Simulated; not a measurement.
**AgSeS: a short molecular-dynamics run**

Method: DFT PBE, plane waves, PAW, scalar-relativistic, no spin polarisation.

### Step 1. The system as given

The cell holds 12 atoms (Ag4S4Se4): a = 7.380 Å, b = 4.616 Å, c = 8.255 Å, α = 88.61°, β = 87.05°, γ = 90.76°.

Coordinates:

```
CELL_PARAMETERS angstrom
7.37787 -0.05027 0.18672
-0.03119 4.61543 0.05491
0.21706 0.10290 8.25198
ATOMIC_POSITIONS crystal
S 0.30830 0.24274 0.08189
S 0.17761 0.78159 0.58253
S 0.83292 0.23527 0.40863
S 0.68962 0.73805 0.90925
Ag 0.66387 0.24099 0.09137
Ag 0.80343 0.78551 0.58284
Ag 0.17041 0.27840 0.42234
Ag 0.32720 0.77908 0.92706
Se 0.48647 0.22302 0.68783
Se 0.01275 0.74372 0.16626
Se 0.01182 0.21004 0.80714
Se 0.49690 0.76748 0.32825
```

### Step 2. Dynamics

Contents of input.yaml:

```yaml
crystal:
  lattice:
    - [7.377869, -0.05027, 0.186723]
    - [-0.031185, 4.615426, 0.054911]
    - [0.217056, 0.102895, 8.251978]
  atoms:
    - { symbol: S, position: [0.308296, 0.242735, 0.081891] }
    - { symbol: S, position: [0.177606, 0.781591, 0.582527] }
    - { symbol: S, position: [0.832917, 0.235269, 0.408629] }
    - { symbol: S, position: [0.689616, 0.738054, 0.909253] }
    - { symbol: Ag, position: [0.663873, 0.240988, 0.09137] }
    - { symbol: Ag, position: [0.803428, 0.785515, 0.582842] }
    - { symbol: Ag, position: [0.170408, 0.2784, 0.422335] }
    - { symbol: Ag, position: [0.327196, 0.779084, 0.927056] }
    - { symbol: Se, position: [0.486471, 0.223018, 0.687834] }
    - { symbol: Se, position: [0.012754, 0.743722, 0.166258] }
    - { symbol: Se, position: [0.011815, 0.210038, 0.80714] }
    - { symbol: Se, position: [0.496901, 0.767479, 0.328248] }
kpoints:
  mp_grid: { grid: [2, 3, 2] }
magnetization:
  spin_polarized: false
scf:
  occupations: { method: cold, width: 0.15 }
hamiltonian:
  pseudopotentials: { kind: paw }
  xc: pbe
basis:
  ecutwfc: "250 eV"
md:
  timestep: 1.0
  n_steps: 20
  ensemble: npt_langevin
  temperature: 600.0
  initial_velocities: maxwell_boltzmann
  seed: 790592
  pressure: 1.0
```

Run with:

```bash
$ dft run input.yaml --threads 2 --pin off --max-ram 2560MiB --backend cpu --events-out ev --progress --plain --runs-dir out
```

**Question.** How long does this run take on 2 threads of Intel Xeon Platinum 8559C (Emerald Rapids), shared host, and how much memory does it need?

About 51 s, with a peak of 0.61 GiB.
